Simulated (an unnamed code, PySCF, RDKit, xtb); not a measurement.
**[GeSiNH6]+: from the formula to a structure**

Task: start from the formula [GeSiNH6]+ (charge +1), draw up candidate structures, narrow them down in stages, and characterise the one that lies lowest at 298.15 K.

Plan: many cheap relaxations first (GFN2-xTB), then density-functional screening, relaxation at PBE0-D3(BJ)/def2-SVP, vibrations and a final energy. The numbers are computed, not measured.

7 further runs of the same task are left out: 7 set aside as unsound or not needed.

## (1) Possible bonding patterns

All bonding patterns within simple valence rules are listed by program: one Lewis structure each, at most two rings and one unusual centre or charged pair. O–O, O–halogen and N–halogen bonds and N–N–N chains are not drawn. That gives 22 candidates.

c105 [NH3+][Ge][SiH3] (triplet); c125 [SiH][NH2+][GeH3] (triplet); c139 [NH3+][Si][GeH3] (triplet); c140 [SiH][NH2+][GeH3]; c228 [SiH3][NH+]=[GeH2]; c241 [NH3+][Si][GeH3]; c276 [NH3+][Ge][SiH3]; c406 [NH3+][SiH2][GeH] (triplet); c494 [NH2+]=[GeH][SiH3]; c504 [NH3+][GeH2][SiH]; c528 [NH2][GeH2][SiH2+]; c606 [SiH3][NH2+][GeH]; c620 [SiH2+][NH2+][GeH2-]; c643 [NH3+][GeH2][SiH] (triplet); c657 [NH3+][SiH]=[GeH2]; c750 [SiH3][NH2+][GeH] (triplet); c789 [NH3+][SiH2][GeH]; c829 N[SiH2][GeH2+]; c833 [SiH2]=[NH+][GeH3]; c864 [NH2+]=[SiH][GeH3]; c947 [NH3+][GeH]=[SiH2]; c992 [NH2+]1[SiH2][GeH2]1.

Candidates are built by distance geometry, with a force field where one applies, in up to four conformers (letters a to d). 15 starts with atoms placed at random are added, to find patterns that the rules miss.

## (2) Search with GFN2-xTB

All 43 starts are relaxed the same way. One of them, c208 (atoms placed at random), in full:

start.xyz reads:

```xyz
9
c208
Ge     0.605340     0.937500    -0.096730
N     -1.003050    -1.462460     0.155600
Si     0.054120    -1.897500    -1.384530
H      1.660290    -0.843640    -1.305120
H      1.654180    -0.851090     0.291730
H      0.191050    -0.683900    -2.331100
H      0.469300     0.694170    -1.611050
H      0.255580     1.685310     1.456950
H      0.921290    -2.076620     0.058610
```

Started as:

```
xtb start.xyz --gfn 2 --opt --chrg 1
```

Output, cut to the lines that bear on the results:

```text
* xtb version 6.7.1
[...]
          :  # basis functions                  30          :
[...]
          :  # electrons                        18          :
[...]
          :  Hamiltonian                  GFN2-xTB          :
[...]
          :  net charge                          1          :
          :  unpaired electrons                  0          :
[...]
   *** convergence criteria satisfied after 30 iterations ***
[...]
   *** GEOMETRY OPTIMIZATION CONVERGED AFTER 51 ITERATIONS ***
[...]
   *** convergence criteria satisfied after 3 iterations ***
[...]
         ::                     SUMMARY                     ::
         :::::::::::::::::::::::::::::::::::::::::::::::::::::
         :: total energy              -9.227621757110 Eh    ::
         :: gradient norm              0.000260458106 Eh/a0 ::
         :: HOMO-LUMO gap              3.500364885124 eV    ::
         ::.................................................::
         :: SCC energy                -9.313886444577 Eh    ::
         :: -> isotropic ES            0.106172151222 Eh    ::
         :: -> anisotropic ES         -0.008236285738 Eh    ::
         :: -> anisotropic XC         -0.002977582286 Eh    ::
         :: -> dispersion             -0.004109232589 Eh    ::
         :: repulsion energy           0.086264687467 Eh    ::
         :: add. restraining           0.000000000000 Eh    ::
         :: total charge               1.000000000000 e     ::
         :::::::::::::::::::::::::::::::::::::::::::::::::::::
[...]
         9        2.0000           -0.5922178             -16.1151 (HOMO)
        10                         -0.4635817             -12.6147 (LUMO)
[...]
          | TOTAL ENERGY               -9.227621757110 Eh   |
          | GRADIENT NORM               0.000260458106 Eh/α |
          | HOMO-LUMO GAP               3.500364885124 eV   |
           -------------------------------------------------
[...]
```

## (3) The minima found

43 of the 43 relaxations converged; 8 ended on a minimum already found. 35 distinct structures remain, the lowest 22 here:

| label | start | SMILES after | spin | energy (kcal/mol) | note |
| --- | --- | --- | --- | --- | --- |
| c699 | random | [SiH3][NH2+][GeH] | singlet | 0.0 |  |
| c606a | drawn | [SiH3][NH2+][GeH] | singlet | 0.6 |  |
| c004 | random | [NH2][Ge].[SiH4] ‡ | singlet | 5.3 | fell apart |
| c575 | random | [H][H].[SiH3][NH][Ge] ‡ | singlet | 6.0 | fell apart |
| c208 | random and drawn | [SiH2]=[NH+][GeH3] | singlet | 13.2 |  |
| c494a | drawn | [NH2+]=[GeH][SiH3] | singlet | 13.2 |  |
| c864a | drawn | [NH2+]=[SiH][GeH3] | singlet | 15.8 |  |
| c413 | random | [H][H].[SiH2][NH][GeH] ‡ | singlet | 15.8 | fell apart |
| c947a | drawn | [NH3][GeH][SiH2] ‡ | singlet | 18.2 |  |
| c295 | random | [H][H].[SiH2][NH][GeH] ‡ | singlet | 18.6 | fell apart |
| c063 | random | [H][H].[SiH2][NH][GeH] ‡ | singlet | 19.1 | fell apart |
| c789a | drawn | [NH3+][SiH2][GeH] | singlet | 19.3 |  |
| c662 | random | [GeH2].[NH2][SiH2] ‡ | singlet | 19.5 | loosely bound |
| c276a | drawn | [NH3+][Ge][SiH3] | singlet | 19.7 |  |
| c657a | drawn | [NH3+][SiH2][GeH] | singlet | 20.1 | bonds changed |
| c829a | drawn | N[SiH2][GeH2+] | singlet | 21.2 |  |
| c228a | drawn | [SiH3][NH+]=[GeH2] | singlet | 24.2 |  |
| c992a | drawn | [NH2][SiH2][GeH2] ‡ | singlet | 24.3 |  |
| c510 | random | [SiH3][NH+]=[GeH2] | singlet | 24.9 |  |
| c648 | random | [H][H].[NH2][SiH][GeH] ‡ | singlet | 25.7 | fell apart |
| c528a | drawn | [NH2][GeH2][SiH2+] | singlet | 35.6 |  |
| c247 | random | [SiH][NH2+][GeH3] | singlet | 38.2 |  |

‡ marks the bonded skeleton alone, with all bonds drawn single: no Lewis structure was assigned that passes a check against the bond lengths.

GFN2-xTB has no spin polarisation, so it can't rank spin states and is rough for open shells.

## (4) Second filter: single points

A choice of the minima (the low ones first, few conformers of a pattern, up to a cap) and the lowest that fell apart get a single point at r2SCAN-D4/def2-SVP on the tight-binding geometry, and one at HF/STO-3G for comparison. The lowest singlets are also tried as triplets at the same geometry (label ending in t). Within 40 kcal/mol but not screened, among others: c504a, c140a. The first, c699:

input.yaml reads:

```yaml
crystal:
  periodic: [false, false, false]
  atoms:
    - {symbol: Ge, position_ang: [1.017874, 0.400277, -2.050911]}
    - {symbol: "N", position_ang: [0.273553, -0.674656, -0.441613]}
    - {symbol: Si, position_ang: [0.675617, -0.032433, 1.287566]}
    - {symbol: H, position_ang: [0.069194, 1.609489, -1.568509]}
    - {symbol: H, position_ang: [2.136401, 0.012765, 1.249311]}
    - {symbol: H, position_ang: [0.098934, -1.088024, 2.116636]}
    - {symbol: H, position_ang: [0.579158, -1.646835, -0.512801]}
    - {symbol: H, position_ang: [-0.014857, 1.252782, 1.301949]}
    - {symbol: H, position_ang: [-0.742225, -0.698855, -0.546717]}
basis:
  gaussian: {orbitals: def2-SVP}
total_charge: 1
hamiltonian: {xc: r2scan, dispersion: d4}
scf: {lower_state_search: "off"}
output: {orbitals: {seedname: orbitals}}
```

Started as:

```
dft run input.yaml --threads 2 --pin off --max-ram 4350MiB --events-out events.jsonl --progress --plain --runs-dir runs
```

Output, cut to the lines that bear on the results:

```text
Warning: RAYON_NUM_THREADS=2 ignored (pool sized by the plan → 2); use --threads N
Functional definition: r2SCAN
  name "r2SCAN"
[...]
1067 factors; their error is unknown
[...]
mean field -65963.82086219 eV, -2424.1257048019 hartree, gradient 9.6e-6 eV, S^2 0.000000; 0 other end points of the search recorded, 0 dependent functions left out
reference -65963.82087258 eV, -2424.1257051835 hartree; 29, 29 occupied and 65, 65 virtual orbitals, 1067 factors
Total energy: -65963.85863298 eV, -2424.1270928528 hartree
Checks for a lower state left out: stability, starts, cluster_reference, orbital_swaps, neighbouring_geometries, increment
```

It took 0.72 s on 2 threads of Intel Xeon 6975P-C (Granite Rapids), shared host.

Relative energies in kcal/mol, each column from its lowest structure that stays in one piece:

| label | SMILES | spin | GFN2-xTB | HF/STO-3G | r2SCAN-D4/def2-SVP |
| --- | --- | --- | --- | --- | --- |
| c864a | [NH2+]=[SiH][GeH3] | singlet | 15.8 | 0.0 | 0.0 |
| c992a | [NH2][SiH2][GeH2] ‡ | singlet | 24.3 | 24.1 | 5.0 |
| c699 | [SiH3][NH2+][GeH] | singlet | 0.0 | 16.6 | 5.1 |
| c494a | [NH2+]=[GeH][SiH3] | singlet | 13.2 | 12.4 | 6.1 |
| c606a | [SiH3][NH2+][GeH] | singlet | 0.6 | 18.2 | 6.5 |
| c657a | [NH3+][SiH2][GeH] | singlet | 20.1 | 33.5 | 6.9 |
| c208 | [SiH2]=[NH+][GeH3] | singlet | 13.2 | 7.6 | 7.5 |
| c276a | [NH3+][Ge][SiH3] | singlet | 19.7 | 32.7 | 7.8 |
| c228a | [SiH3][NH+]=[GeH2] | singlet | 24.2 | 5.7 | 7.9 |
| c789a | [NH3+][SiH2][GeH] | singlet | 19.3 | 36.3 | 8.2 |
| c510 | [SiH3][NH+]=[GeH2] | singlet | 24.9 | 6.5 | 9.3 |
| c004 | [NH2][Ge].[SiH4] ‡ | singlet | 5.3 | 50.2 | 16.4 |
| c829a | N[SiH2][GeH2+] | singlet | 21.2 | 46.2 | 20.5 |
| c947a | [NH3][GeH][SiH2] ‡ | singlet | 18.2 | 57.6 | 22.5 |
| c247 | [SiH][NH2+][GeH3] | singlet | 38.2 | 10.3 | 27.4 |
| c662 | [GeH2].[NH2][SiH2] ‡ | singlet | 19.5 | 87.5 | 29.1 |
| c528a | [NH2][GeH2][SiH2+] | singlet | 35.6 | 34.3 | 40.2 |
| c699t | [SiH3][NH2+][GeH] | triplet | – | – | 45.4 |
| c992at | [NH2][SiH2][GeH2] ‡ | triplet | – | – | 87.4 |
| c864at | [NH2+]=[SiH][GeH3] | triplet | – | – | 95.1 |

‡ marks the bonded skeleton alone, with all bonds drawn single: no Lewis structure was assigned that passes a check against the bond lengths.

Measured from c864a, GFN2-xTB misplaces c662 by 25 kcal/mol against r2SCAN-D4/def2-SVP, so minima dropped on its energies alone could hide the lowest isomer.

## (5) Patterns that tight binding lost

Some ordinary bonding patterns rearranged or fell apart under GFN2-xTB. Their starts are relaxed at r2SCAN-D4/def2-SVP instead (label ending in r). The first, c657ar:

input.yaml reads:

```yaml
crystal:
  periodic: [false, false, false]
  atoms:
    - {symbol: Ge, position_ang: [-1.414390, 1.189911, 0.677394]}
    - {symbol: N, position_ang: [0.651236, -1.344497, 1.420502]}
    - {symbol: Si, position_ang: [0.621120, 0.421837, 0.974509]}
    - {symbol: H, position_ang: [-0.321258, -1.699302, 1.412631]}
    - {symbol: H, position_ang: [1.130050, -1.490062, 2.263783]}
    - {symbol: H, position_ang: [1.119993, -1.866686, 0.568222]}
    - {symbol: H, position_ang: [1.554846, 1.369573, 1.580681]}
    - {symbol: H, position_ang: [-1.108834, 2.755021, 0.400421]}
    - {symbol: H, position_ang: [-2.358577, 0.894811, 1.664659]}
basis:
  gaussian:
    orbitals: def2-SVP
total_charge: 1
hamiltonian:
  xc: {name: r2SCAN}
  dispersion: d4
scf:
  lower_state_search: "off"
relax:
  f_tol: 0.01
output: {orbitals: {seedname: orbitals}}
```

Started as:

```
dft run input.yaml --threads 2 --pin off --max-ram 4350MiB --events-out events.jsonl --progress --plain --runs-dir runs
```

Output, cut to the lines that bear on the results:

```text
Warning: RAYON_NUM_THREADS=2 ignored (pool sized by the plan → 2); use --threads N
[...]
Functional definition: r2SCAN
  name "r2SCAN"
[...]
1067 factors; their error is unknown
[...]
mean field -65961.75545877 eV, -2424.0498026263 hartree, gradient 6.7e-6 eV, S^2 0.000000; 0 other end points of the search recorded, 0 dependent functions left out
[...]
reference -65961.75546860 eV, -2424.0498029872 hartree; 29, 29 occupied and 65, 65 virtual orbitals, 1067 factors
[...]
Atom 5 at     1.341641    -1.915459     0.950954 Å, force    -0.005320     0.002770     0.001773 eV/Å
Atom 6 at     1.924245     0.967357     1.161458 Å, force     0.000325    -0.001838     0.000229 eV/Å
Atom 7 at    -1.439820     2.931266     0.709987 Å, force     0.000033    -0.000621    -0.000109 eV/Å
Atom 8 at    -2.581935     0.696638     1.149405 Å, force    -0.000352     0.001368     0.000743 eV/Å
Dipole moment:     0.584063    -1.221809     0.310042 e Å
Checks for a lower state left out: stability, starts, cluster_reference, orbital_swaps, neighbouring_geometries, increment
```

It took 15 s on 2 threads of Intel Xeon 6975P-C (Granite Rapids), shared host.

Energies at r2SCAN-D4/def2-SVP after that relaxation, from the lowest structure of the screen (which was not relaxed at this level):

| label | SMILES | spin | energy (kcal/mol) |
| --- | --- | --- | --- |
| c657ar | [NH3+][SiH]=[GeH2] | singlet | 12.6 |

## (6) Refinement at PBE0-D3(BJ)/def2-SVP

6 candidates are relaxed at PBE0-D3(BJ)/def2-SVP (chosen among the lowest in one piece). The first, c864a:

input.yaml reads:

```yaml
basis:
  gaussian:
    orbitals: def2-SVP
crystal:
  periodic: [false, false, false]
  atoms:
    - {symbol: Ge, position_ang: [-0.858004, 1.447971, 0.911793]}
    - {symbol: "N", position_ang: [1.184818, -1.397816, 1.162670]}
    - {symbol: Si, position_ang: [-0.154174, -0.629254, 1.821955]}
    - {symbol: H, position_ang: [1.724995, -1.034488, 0.386145]}
    - {symbol: H, position_ang: [1.566360, -2.282212, 1.479938]}
    - {symbol: H, position_ang: [-0.655344, -1.457852, 2.910698]}
    - {symbol: H, position_ang: [0.275621, 2.406203, 1.057305]}
    - {symbol: H, position_ang: [-1.177676, 1.218139, -0.526864]}
    - {symbol: H, position_ang: [-2.056173, 1.917747, 1.660800]}
relax:
  f_tol: 0.003
hamiltonian:
  xc: pbe0
  dispersion: d3bj
total_charge: 1
scf:
  lower_state_search: "off"
```

Started as:

```
dft run input.yaml --threads 2 --pin off --max-ram 4350MiB --events-out events.jsonl --progress --plain --runs-dir runs
```

Output:

```text
Warning: RAYON_NUM_THREADS=2 ignored (pool sized by the plan → 2); use --threads N
The last accepted step is kept in runs//last_step.txt (removed where the run ends without a failure and the disk answers)
Functional definition: PBE0
  name "PBE0"
  parameter a = 0.25
  parameter kappa = 0.804
  parameter beta = 0.06672455060314922
  exchange = (1 - a)*pbe_x(kappa = kappa, mu = beta*pi^2/3) + a*exact_x
  correlation = pbe_c(beta = beta)
these checks for a lower state are left out or cut short: stability, starts, cluster_reference, orbital_swaps, neighbouring_geometries, increment
1000 factors; integrals over basis functions are off by at most 3.4e-4 eV
mean field evaluation 1: about -65943.4712 eV, gradient 7.0e1 eV
mean field evaluation 2: about -65912.6968 eV, gradient 1.1e2 eV
mean field evaluation 4: about -65953.4953 eV, gradient 3.5e0 eV
mean field evaluation 8: about -65953.5398 eV, gradient 6.3e-2 eV
mean field evaluation 16: about -65953.5398 eV, gradient 4.3e-6 eV
mean field -65953.53983414 eV, -2423.7478839898 hartree, gradient 4.3e-6 eV, S^2 0.000000; 0 other end points of the search recorded, 0 dependent functions left out
the calculation of the forces begins
reference -65953.53986079 eV, -2423.7478849690 hartree; 29, 29 occupied and 65, 65 virtual orbitals, 1000 factors
relax step   1: F+E_penalty+E_count = -65953.70247910 eV  Δ(F+E_penalty+E_count) = +0.000e0 eV  max|allowed force component| = 8.291e-1 eV/Å  Δτ_max = 0.0000 Å  (14 SCF iters, accepted)
these checks for a lower state are left out or cut short: stability, starts, cluster_reference, orbital_swaps, neighbouring_geometries, increment
1000 factors; integrals over basis functions are off by at most 3.4e-4 eV
mean field -65953.63226641 eV, -2423.7512808131 hartree, gradient 1.8e-6 eV, S^2 0.000000; 0 other end points of the search recorded, 0 dependent functions left out
the calculation of the forces begins
reference -65953.63229312 eV, -2423.7512817947 hartree; 29, 29 occupied and 65, 65 virtual orbitals, 1000 factors
relax step   2: F+E_penalty+E_count = -65953.79533299 eV  Δ(F+E_penalty+E_count) = -9.285e-2 eV  max|allowed force component| = 2.683e-1 eV/Å  Δτ_max = 0.0992 Å  (19 SCF iters, accepted)
these checks for a lower state are left out or cut short: stability, starts, cluster_reference, orbital_swaps, neighbouring_geometries, increment
1000 factors; integrals over basis functions are off by at most 3.6e-4 eV
mean field -65953.63925045 eV, -2423.7515374718 hartree, gradient 1.0e-6 eV, S^2 0.000000; 0 other end points of the search recorded, 0 dependent functions left out
the calculation of the forces begins
reference -65953.63927721 eV, -2423.7515384553 hartree; 29, 29 occupied and 65, 65 virtual orbitals, 1000 factors
relax step   3: F+E_penalty+E_count = -65953.80170882 eV  Δ(F+E_penalty+E_count) = -6.376e-3 eV  max|allowed force component| = 1.217e-1 eV/Å  Δτ_max = 0.0405 Å  (19 SCF iters, accepted)
[... 6 lines left out ...]
relax step   4: F+E_penalty+E_count = -65953.80295672 eV  Δ(F+E_penalty+E_count) = -1.248e-3 eV  max|allowed force component| = 2.967e-2 eV/Å  Δτ_max = 0.0229 Å  (19 SCF iters, accepted)
[... 5 lines left out ...]
relax step   5: F+E_penalty+E_count = -65953.80296200 eV  Δ(F+E_penalty+E_count) = -5.282e-6 eV  max|allowed force component| = 1.211e-1 eV/Å  Δτ_max = 0.0143 Å  (19 SCF iters, accepted)
[... 5 lines left out ...]
relax step   6: F+E_penalty+E_count = -65953.80342152 eV  Δ(F+E_penalty+E_count) = -4.595e-4 eV  max|allowed force component| = 2.684e-2 eV/Å  Δτ_max = 0.0141 Å  (19 SCF iters, accepted)
[... 5 lines left out ...]
relax step   7: F+E_penalty+E_count = -65953.80369879 eV  Δ(F+E_penalty+E_count) = -2.773e-4 eV  max|allowed force component| = 1.081e-2 eV/Å  Δτ_max = 0.0098 Å  (14 SCF iters, accepted)
[... 6 lines left out ...]
relax step   8: F+E_penalty+E_count = -65953.80373732 eV  Δ(F+E_penalty+E_count) = -3.853e-5 eV  max|allowed force component| = 5.986e-3 eV/Å  Δτ_max = 0.0052 Å  (13 SCF iters, accepted)
these checks for a lower state are left out or cut short: stability, starts, cluster_reference, orbital_swaps, neighbouring_geometries, increment
1000 factors; integrals over basis functions are off by at most 3.6e-4 eV
mean field -65953.64149702 eV, -2423.7516200315 hartree, gradient 1.1e-6 eV, S^2 0.000000; 0 other end points of the search recorded, 0 dependent functions left out
the calculation of the forces begins
reference -65953.64152380 eV, -2423.7516210158 hartree; 29, 29 occupied and 65, 65 virtual orbitals, 1000 factors
relax step   9: F+E_penalty+E_count = -65953.80375077 eV  Δ(F+E_penalty+E_count) = -1.345e-5 eV  max|allowed force component| = 9.666e-4 eV/Å  Δτ_max = 0.0030 Å  (12 SCF iters, accepted)
Total energy: -65953.80377755 eV, -2423.7575837311 hartree
Atom 0 at    -0.872949     1.490637     0.893650 Å, force     0.000195     0.000212    -0.000268 eV/Å
Atom 1 at     1.195412    -1.397584     1.149470 Å, force     0.000552     0.000299    -0.000763 eV/Å
Atom 2 at    -0.125460    -0.614022     1.788638 Å, force     0.000573    -0.000864     0.000183 eV/Å
Atom 3 at     1.748991    -1.048896     0.368317 Å, force    -0.000393    -0.000113     0.000353 eV/Å
Atom 4 at     1.543972    -2.289798     1.500484 Å, force    -0.000183    -0.000120    -0.000064 eV/Å
Atom 5 at    -0.694119    -1.397704     2.913283 Å, force    -0.000505     0.000967     0.000052 eV/Å
Atom 6 at     0.327964     2.417984     1.086192 Å, force    -0.000096     0.000164     0.000338 eV/Å
Atom 7 at    -1.179399     1.178664    -0.571903 Å, force    -0.000031    -0.000210     0.000136 eV/Å
Atom 8 at    -2.093989     1.849158     1.736308 Å, force    -0.000112    -0.000334     0.000034 eV/Å
Dipole moment:     0.448875    -0.770418     0.164259 e Å
Checks for a lower state left out: stability, starts, cluster_reference, orbital_swaps, neighbouring_geometries, increment
```

It took 8.7 s on 2 threads of Intel Xeon 6975P-C (Granite Rapids), shared host.

Energy change by step (eV): 0.0000, -0.0929, -0.0992, -0.1005, -0.1005, -0.1009, -0.1012, -0.1013, -0.1013.

After the run. Bond lengths: Ge1–Si3 2.406 Å, N2–Si3 1.663 Å, N2–H4 1.019 Å, N2–H5 1.020 Å, Si3–H6 1.484 Å, Ge1–H7 1.529 Å, Ge1–H8 1.529 Å, Ge1–H9 1.526 Å. Some angles: Ge1–Si3–N2 121.0°, Ge1–Si3–H6 128.7°, N2–Si3–H6 110.3°, Si3–Ge1–H7 103.9°, Si3–Ge1–H8 103.9°, Si3–Ge1–H9 104.4°, Si3–N2–H4 124.4°, Si3–N2–H5 123.4°, H7–Ge1–H8 113.7°, H7–Ge1–H9 114.6°.

[end of part 1 of 3]
